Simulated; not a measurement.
# CrB4Pb: from a guess to a relaxed structure

Where does this trial cell of CrB4Pb go when cell and atoms are let free?

Method: DFT PBE, scalar-relativistic, plane waves, PAW.

### 1 The system as given

The structure is hexagonal, space group P6/mmm (No. 191). Conventional cell: a = 3.047 Å, b = 3.047 Å, c = 6.410 Å, α = 90.00°, β = 90.00°, γ = 120.00°. Cr (site symmetry 6/mmm) has 12 B at 2.36 Å in its first shell of neighbours. Around B (site symmetry 3m) lie 3 B at 1.76 Å and 3 Cr at 2.36 Å and 3 Pb at 2.40 Å. Pb (site symmetry 6/mmm) has 12 B at 2.40 Å in its first shell of neighbours.

Structure file:

```
CELL_PARAMETERS angstrom
3.04664 0.00000 0.00000
-1.52332 2.63847 0.00000
0.00000 0.00000 6.41049
ATOMIC_POSITIONS crystal
Cr 0.00000 0.00000 0.00000
B 0.33333 0.66667 0.75471
B 0.66667 0.33333 0.75471
B 0.33333 0.66667 0.24529
B 0.66667 0.33333 0.24529
Pb 0.00000 0.00000 0.50000
```

A structure generator made this guess: Pb between sheets of the MB2-sandwich type, stage 1 (P6/mmm, No. 191). Its size is a rough estimate.

### 2 The guess as it stands, on a coarse mesh

input.yaml reads:

```yaml
crystal:
  lattice:
    - [3.04663934, 0.0, 0.0]
    - [-1.52331967, 2.63846707, 0.0]
    - [0.0, 0.0, 6.41049378]
  atoms:
    - { symbol: Cr, position: [0.0, 0.0, 0.0], spin: 3.0 }
    - { symbol: B, position: [0.33333333, 0.66666667, 0.75470548] }
    - { symbol: B, position: [0.66666667, 0.33333333, 0.75470548] }
    - { symbol: B, position: [0.33333333, 0.66666667, 0.24529452] }
    - { symbol: B, position: [0.66666667, 0.33333333, 0.24529452] }
    - { symbol: Pb, position: [0.0, 0.0, 0.5] }
basis:
  ecutwfc: 420
kpoints:
  mp_grid: { grid: [6, 6, 4] }
hamiltonian:
  xc: pbe
scf:
  occupations: { method: gaussian, width: 0.1 }
  lower_state_search: "off"
output:
  forces: true
  stress: true
  eigenvalues: true
  populations: true
magnetization:
  spin_polarized: true
```

Started as:

```
dft run input.yaml --threads 1 --pin off --max-ram 2560MiB --backend cpu --events-out ev --progress --plain --runs-dir out
```

Output, cut to the lines that bear on the results:

```text
Warning: RAYON_NUM_THREADS=1 ignored (pool sized by the plan → 1); use --threads N
[...]
Pseudopotentials: kind: paw
Pseudopotential: Cr, paw, valence charge 14, recommended cutoff 420 eV (normal), Cr.paw
Pseudopotential: B, paw, valence charge 3, recommended cutoff 420 eV (normal), B.paw
Pseudopotential: Pb, paw, valence charge 14, recommended cutoff 420 eV (normal), Pb.paw
Functional definition: PBE
[...]
Crystal: 6 atoms, lattice volume = 51.530 Å³
Basis set: ecut = 420 eV, 993 PW (Γ), exchange–correlation on 48×48×90 points (8 copies of the dense FFT grid, shifted against one another)
Bands: 28, of which v1, the nominal top of the filled ones, is band 20 counted from 1 (19 counted from 0)
Symmetry: 24 space group operations
[...]
  atom   3  B      0.00000000     0.00000000     3.73521251
  atom   4  B      0.00000000    -0.00000000    -3.73521251
  atom   5  B     -0.00000000    -0.00000000    -3.73521251
  atom   6  Pb     0.00000000     0.00000000     0.00000000
[...]
--- Stress (GPa, compression-positive) ---
       36.293234       0.000000      -0.000000
        0.000000      36.293234       0.000000
        0.000000       0.000000      85.579367
  P = ⅓ Tr σ = 52.7219 GPa (527.219 kbar)
--- Band table (eV; the first three rows and the last of 42) ---
[...]
--- Löwdin populations: 6 sites ---
  site symbol       q [e]    m [muB]
     0     Cr     13.2688     1.4028
     1      B      3.4078     0.0042
     2      B      3.4078     0.0042
     3      B      3.4078     0.0042
     4      B      3.4078     0.0042
     5     Pb     12.8541     0.0094
  spilling = 0.006147 (of n_electrons = 40.000000)
```

It took 18 s on 1 thread of AMD EPYC (Zen 3), shared host; peak memory 0.39 GiB.

Site by site:

```tsv
atom	moment in the atom's sphere (μB)	Löwdin electrons
Cr1	1.26	13.27
B2	0.00	3.41
B3	0.00	3.41
B4	0.00	3.41
B5	0.00	3.41
Pb6	0.01	12.85
```

The Löwdin counts miss 0.25 of the 40 electrons, which the atomic orbitals do not span, so they are no charges.

Read-out: pressure 52.7 GPa, largest force 3.74 eV/Å, gap on this mesh none (metal). A guess like this is first relaxed loosely on the coarse mesh.

[end of part 1 of 3]
